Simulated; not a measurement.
# SiBH₅NCl: geometry optimisation

Aim: relax SiBH₅NCl at this level.

Method: RKS wB97M-V/def2-SVP; program: unnamed code.

## (1) The system as given

9 atoms, charge 0, spin multiplicity 1.

Atoms are counted from 1 here; the program's logs count them from 0.

Bond lengths: Si1–N2 1.775 Å, Si1–H5 1.504 Å, Si1–H6 1.504 Å, Si1–H7 1.497 Å, N2–B3 1.408 Å, N2–H8 1.027 Å, B3–Cl4 1.779 Å, B3–H9 1.213 Å. Angles: N2–Si1–H5 110.4°, N2–Si1–H6 110.1°, N2–Si1–H7 107.4°, H5–Si1–H6 108.1°, H5–Si1–H7 110.4°, H6–Si1–H7 110.5°, Si1–N2–B3 126.5°, Si1–N2–H8 117.3°, B3–N2–H8 116.2°, N2–B3–Cl4 120.0°, N2–B3–H9 121.4°, Cl4–B3–H9 118.5°.

As a file:

```tsv
atom	x (Å)	y (Å)	z (Å)
Si1	0.05885	1.34181	0.15163
N2	-0.46000	-0.35514	0.18301
B3	0.25393	-1.45799	-0.32263
Cl4	-0.43418	-3.09413	-0.20546
H5	-0.91077	2.17115	-0.64532
H6	0.10564	1.89461	1.54982
H7	1.41838	1.38334	-0.47430
H8	-1.37262	-0.56113	0.60694
H9	1.34078	-1.32250	-0.84367
```

## (2) Relaxation

Input file input.yaml:

```yaml
crystal:
  periodic: [false, false, false]
  atoms:
    - { symbol: Si, position_ang: [0.058848, 1.341807, 0.151634] }
    - { symbol: "N", position_ang: [-0.460002, -0.355145, 0.183007] }
    - { symbol: B, position_ang: [0.25393, -1.457994, -0.322632] }
    - { symbol: Cl, position_ang: [-0.434178, -3.094131, -0.205462] }
    - { symbol: H, position_ang: [-0.910772, 2.171145, -0.64532] }
    - { symbol: H, position_ang: [0.105642, 1.894613, 1.549817] }
    - { symbol: H, position_ang: [1.41838, 1.383341, -0.474304] }
    - { symbol: H, position_ang: [-1.372623, -0.561132, 0.606944] }
    - { symbol: H, position_ang: [1.340776, -1.322504, -0.843674] }
basis:
  gaussian: { orbitals: def2-SVP }
hamiltonian:
  xc: { name: wB97M-V }
output:
  forces: true
relax:
  f_tol: 0.003
  max_steps: 120
```

Launch:

```bash
dft run input.yaml --threads 1 --pin off --max-ram 2560MiB --backend cpu --events-out ev --progress --plain --runs-dir out
```

The program printed:

```text
Warning: RAYON_NUM_THREADS=1 ignored (pool sized by the plan → 1); use --threads N
The last accepted step is kept in <dir> (removed where the run ends without a failure and the disk answers)
Engine: dft, aarch64-unknown-linux-gnu
Functional definition: wB97M-V
  parameter omega = 0.3/bohr
  parameter cx = 0.15
  parameter cx01 = 1.007
  parameter cx10 = 0.259
  parameter css00 = 0.443
  parameter css04 = -1.437
  parameter css10 = -4.535
  parameter css20 = -3.390
  parameter css43 = 4.278
  parameter cos00 = 1.000
  parameter cos10 = 1.358
  parameter cos20 = 2.924
  parameter cos21 = -8.812
  parameter cos60 = -1.390
  parameter cos61 = 9.142
  parameter b = 6.0
  parameter c = 0.01
  gx(w, u) = 1 - cx + cx01*u + cx10*w
  gss(w, u) = css00 + css04*u^4 + css10*w + css20*w^2 + css43*w^4*u^3
  gos(w, u) = cos00 + cos10*w + (cos20 + cos21*u)*w^2 + (cos60 + cos61*u)*w^6
  exchange = spin_sum(e_x_unif_sr(omega)*gx(b97_w, b97_u_x)) + cx*exact_x_sr(omega) + exact_x_lr(omega)
  correlation = spin_sum(e_c_pw_mod_same_spin*gss(b97_w, b97_u_same))
      + integral(e_c_pw_mod_opposite_spin*gos(b97_w_opposite, b97_u_opposite)) + vv10(b, c)
946 factors; integrals over basis functions are off by at most 4.0e-4 eV
319 factors; integrals over basis functions are off by at most 4.8e-7 eV
mean field evaluation 1: about -22637.2348 eV, gradient 3.8e1 eV
mean field evaluation 2: about -22637.2179 eV, gradient 3.9e1 eV
mean field evaluation 4: about -22640.2816 eV, gradient 8.4e-1 eV
mean field evaluation 8: about -22640.3056 eV, gradient 9.8e-3 eV
mean field -22640.30557714 eV, -832.0158838095 hartree, gradient 5.0e-5 eV, S^2 0.000000; 0 other end points of the search recorded, 0 dependent functions left out
the calculation of the forces begins
reference -22640.30561765 eV, -832.0158852984 hartree; 24, 24 occupied and 65, 65 virtual orbitals, 946 factors
relax step   1: F+E_penalty+E_count = -22640.30557714 eV  Δ(F+E_penalty+E_count) = +0.000e0 eV  max|allowed force component| = 3.309e-1 eV/Å  Δτ_max = 0.0000 Å  (26 SCF iters, accepted)
these checks for a lower state are left out or cut short: starts, cluster_reference, orbital_swaps, neighbouring_geometries, increment
946 factors; integrals over basis functions are off by at most 3.9e-4 eV
319 factors; integrals over basis functions are off by at most 4.8e-7 eV
mean field evaluation 16: about -22640.2969 eV, gradient 8.6e-1 eV
mean field -22640.32057716 eV, -832.0164350500 hartree, gradient 1.1e-5 eV, S^2 0.000000; 0 other end points of the search recorded, 0 dependent functions left out
the calculation of the forces begins
reference -22640.32061755 eV, -832.0164365346 hartree; 24, 24 occupied and 65, 65 virtual orbitals, 946 factors
relax step   2: F+E_penalty+E_count = -22640.32057716 eV  Δ(F+E_penalty+E_count) = -1.500e-2 eV  max|allowed force component| = 8.299e-2 eV/Å  Δτ_max = 0.0170 Å  (31 SCF iters, accepted)
these checks for a lower state are left out or cut short: starts, cluster_reference, orbital_swaps, neighbouring_geometries, increment
946 factors; integrals over basis functions are off by at most 3.8e-4 eV
319 factors; integrals over basis functions are off by at most 4.8e-7 eV
mean field -22640.32166594 eV, -832.0164750619 hartree, gradient 1.2e-5 eV, S^2 0.000000; 0 other end points of the search recorded, 0 dependent functions left out
the calculation of the forces begins
reference -22640.32170629 eV, -832.0164765451 hartree; 24, 24 occupied and 65, 65 virtual orbitals, 946 factors
relax step   3: F+E_penalty+E_count = -22640.32166594 eV  Δ(F+E_penalty+E_count) = -1.089e-3 eV  max|allowed force component| = 4.389e-2 eV/Å  Δτ_max = 0.0052 Å  (25 SCF iters, accepted)
these checks for a lower state are left out or cut short: starts, cluster_reference, orbital_swaps, neighbouring_geometries, increment
946 factors; integrals over basis functions are off by at most 3.8e-4 eV
319 factors; integrals over basis functions are off by at most 4.8e-7 eV
mean field evaluation 32: about -22640.3217 eV, gradient 4.6e-5 eV
mean field -22640.32169654 eV, -832.0164761868 hartree, gradient 4.6e-5 eV, S^2 0.000000; 0 other end points of the search recorded, 0 dependent functions left out
the calculation of the forces begins
reference -22640.32173690 eV, -832.0164776699 hartree; 24, 24 occupied and 65, 65 virtual orbitals, 946 factors
relax step   4: F+E_penalty+E_count = -22640.32169654 eV  Δ(F+E_penalty+E_count) = -3.061e-5 eV  max|allowed force component| = 1.804e-2 eV/Å  Δτ_max = 0.0012 Å  (21 SCF iters, accepted)
these checks for a lower state are left out or cut short: starts, cluster_reference, orbital_swaps, neighbouring_geometries, increment
946 factors; integrals over basis functions are off by at most 3.8e-4 eV
319 factors; integrals over basis functions are off by at most 4.8e-7 eV
mean field -22640.32172441 eV, -832.0164772108 hartree, gradient 1.2e-5 eV, S^2 0.000000; 0 other end points of the search recorded, 0 dependent functions left out
the calculation of the forces begins
reference -22640.32176477 eV, -832.0164786940 hartree; 24, 24 occupied and 65, 65 virtual orbitals, 946 factors
relax step   5: F+E_penalty+E_count = -22640.32172441 eV  Δ(F+E_penalty+E_count) = -2.787e-5 eV  max|allowed force component| = 3.969e-3 eV/Å  Δτ_max = 0.0055 Å  (25 SCF iters, accepted)
these checks for a lower state are left out or cut short: starts, cluster_reference, orbital_swaps, neighbouring_geometries, increment
946 factors; integrals over basis functions are off by at most 3.8e-4 eV
319 factors; integrals over basis functions are off by at most 4.8e-7 eV
mean field -22640.32173045 eV, -832.0164774328 hartree, gradient 1.5e-5 eV, S^2 0.000000; 0 other end points of the search recorded, 0 dependent functions left out
the calculation of the forces begins
reference -22640.32177081 eV, -832.0164789158 hartree; 24, 24 occupied and 65, 65 virtual orbitals, 946 factors
relax step   6: F+E_penalty+E_count = -22640.32173045 eV  Δ(F+E_penalty+E_count) = -6.039e-6 eV  max|allowed force component| = 4.963e-3 eV/Å  Δτ_max = 0.0036 Å  (25 SCF iters, accepted)
these checks for a lower state are left out or cut short: starts, cluster_reference, orbital_swaps, neighbouring_geometries, increment
946 factors; integrals over basis functions are off by at most 3.9e-4 eV
319 factors; integrals over basis functions are off by at most 4.8e-7 eV
mean field -22640.32173495 eV, -832.0164775982 hartree, gradient 1.4e-5 eV, S^2 0.000000; 0 other end points of the search recorded, 0 dependent functions left out
the calculation of the forces begins
reference -22640.32177531 eV, -832.0164790812 hartree; 24, 24 occupied and 65, 65 virtual orbitals, 946 factors
relax step   7: F+E_penalty+E_count = -22640.32173495 eV  Δ(F+E_penalty+E_count) = -4.501e-6 eV  max|allowed force component| = 4.977e-3 eV/Å  Δτ_max = 0.0033 Å  (25 SCF iters, accepted)
these checks for a lower state are left out or cut short: starts, cluster_reference, orbital_swaps, neighbouring_geometries, increment
946 factors; integrals over basis functions are off by at most 3.9e-4 eV
319 factors; integrals over basis functions are off by at most 4.8e-7 eV
mean field -22640.32174094 eV, -832.0164778182 hartree, gradient 1.4e-5 eV, S^2 0.000000; 0 other end points of the search recorded, 0 dependent functions left out
the calculation of the forces begins
reference -22640.32178129 eV, -832.0164793013 hartree; 24, 24 occupied and 65, 65 virtual orbitals, 946 factors
relax step   8: F+E_penalty+E_count = -22640.32174094 eV  Δ(F+E_penalty+E_count) = -5.988e-6 eV  max|allowed force component| = 3.212e-3 eV/Å  Δτ_max = 0.0068 Å  (25 SCF iters, accepted)
these checks for a lower state are left out or cut short: starts, cluster_reference, orbital_swaps, neighbouring_geometries, increment
946 factors; integrals over basis functions are off by at most 3.9e-4 eV
319 factors; integrals over basis functions are off by at most 4.8e-7 eV
mean field -22640.32174071 eV, -832.0164778100 hartree, gradient 1.2e-5 eV, S^2 0.000000; 0 other end points of the search recorded, 0 dependent functions left out
the calculation of the forces begins
reference -22640.32178107 eV, -832.0164792931 hartree; 24, 24 occupied and 65, 65 virtual orbitals, 946 factors
relax step   9: F+E_penalty+E_count = -22640.32174071 eV  Δ(F+E_penalty+E_count) = +2.246e-7 eV  max|allowed force component| = 5.213e-3 eV/Å  Δτ_max = 0.0034 Å  (25 SCF iters, rejected (line search))
these checks for a lower state are left out or cut short: starts, cluster_reference, orbital_swaps, neighbouring_geometries, increment
946 factors; integrals over basis functions are off by at most 3.9e-4 eV
319 factors; integrals over basis functions are off by at most 4.8e-7 eV
mean field evaluation 64: about -22640.3217 eV, gradient 6.4e-2 eV
mean field -22640.32174250 eV, -832.0164778757 hartree, gradient 5.6e-5 eV, S^2 0.000000; 0 other end points of the search recorded, 0 dependent functions left out
the calculation of the forces begins
reference -22640.32178286 eV, -832.0164793588 hartree; 24, 24 occupied and 65, 65 virtual orbitals, 946 factors
relax step  10: F+E_penalty+E_count = -22640.32174250 eV  Δ(F+E_penalty+E_count) = -1.564e-6 eV  max|allowed force component| = 2.542e-3 eV/Å  Δτ_max = 0.0017 Å  (20 SCF iters, accepted)
946 factors; integrals over basis functions are off by at most 3.9e-4 eV
319 factors; integrals over basis functions are off by at most 4.8e-7 eV
mean field -22640.32174250 eV, -832.0164778757 hartree, gradient 5.6e-5 eV, S^2 0.000000; 1 other end points of the search recorded, 0 dependent functions left out
the calculation of the forces begins
reference -22640.32178286 eV, -832.0164793588 hartree; 24, 24 occupied and 65, 65 virtual orbitals, 946 factors
Total energy: -22640.32178286 eV, -832.0164793588 hartree
Atom 0 at     0.057533     1.337130     0.150434 Å, force    -0.000796    -0.002542    -0.000509 eV/Å
Atom 1 at    -0.459461    -0.348211     0.173906 Å, force     0.001357     0.002501     0.000398 eV/Å
Atom 2 at     0.257407    -1.446640    -0.315637 Å, force    -0.002001    -0.000723    -0.001143 eV/Å
Atom 3 at    -0.434702    -3.077652    -0.201685 Å, force     0.000859     0.001006     0.000293 eV/Å
Atom 4 at    -0.908893     2.160515    -0.621647 Å, force    -0.000097     0.000024    -0.000302 eV/Å
Atom 5 at     0.122536     1.874106     1.534438 Å, force     0.000507    -0.000122     0.000240 eV/Å
Atom 6 at     1.394478     1.379691    -0.483682 Å, force    -0.000108     0.000200     0.000435 eV/Å
Atom 7 at    -1.368975    -0.559535     0.581359 Å, force    -0.000315    -0.000307     0.000100 eV/Å
Atom 8 at     1.340078    -1.319405    -0.817477 Å, force     0.000594    -0.000036     0.000487 eV/Å
Dipole moment:    -0.140577     0.383284     0.118474 e Å
```

It took 3.9 min on 1 thread of Arm Neoverse N1, shared host; peak memory 0.27 GiB.

Step by step:

```tsv
step	energy from step 1 (eV)	largest force component (eV/Å)
1	0.0000	0.3309
2	-0.0150	0.0830
3	-0.0161	0.0439
4	-0.0161	0.0180
5	-0.0161	0.0040
6	-0.0162	0.0050
7	-0.0162	0.0050
8	-0.0162	0.0032
9	-0.0162	0.0052
10	-0.0162	0.0025
```

Bond lengths before and after, largest changes first:

```tsv
bond	before (Å)	after (Å)	change (Å)
Si1–H5	1.504	1.486	-0.018
Si1–H6	1.504	1.486	-0.018
Si1–H7	1.497	1.480	-0.017
B3–H9	1.213	1.200	-0.013
Si1–N2	1.775	1.763	-0.012
N2–H8	1.027	1.019	-0.008
N2–B3	1.408	1.400	-0.008
B3–Cl4	1.779	1.775	-0.003
```

## (3) Results

| quantity | value |
| --- | --- |
| energy gained | 0.0162 eV |
| root mean square move | 0.022 Å |
| dipole moment | 2.04 D |

Bond lengths: Si1–N2 1.763 Å, Si1–H5 1.486 Å, Si1–H6 1.486 Å, Si1–H7 1.480 Å, N2–B3 1.400 Å, N2–H8 1.019 Å, B3–Cl4 1.775 Å, B3–H9 1.200 Å. Angles: N2–Si1–H5 110.2°, N2–Si1–H6 110.2°, N2–Si1–H7 107.3°, H5–Si1–H6 108.2°, H5–Si1–H7 110.4°, H6–Si1–H7 110.4°, Si1–N2–B3 126.5°, Si1–N2–H8 117.7°, B3–N2–H8 115.7°, N2–B3–Cl4 119.9°, N2–B3–H9 121.7°, Cl4–B3–H9 118.4°. No frequencies were computed here.
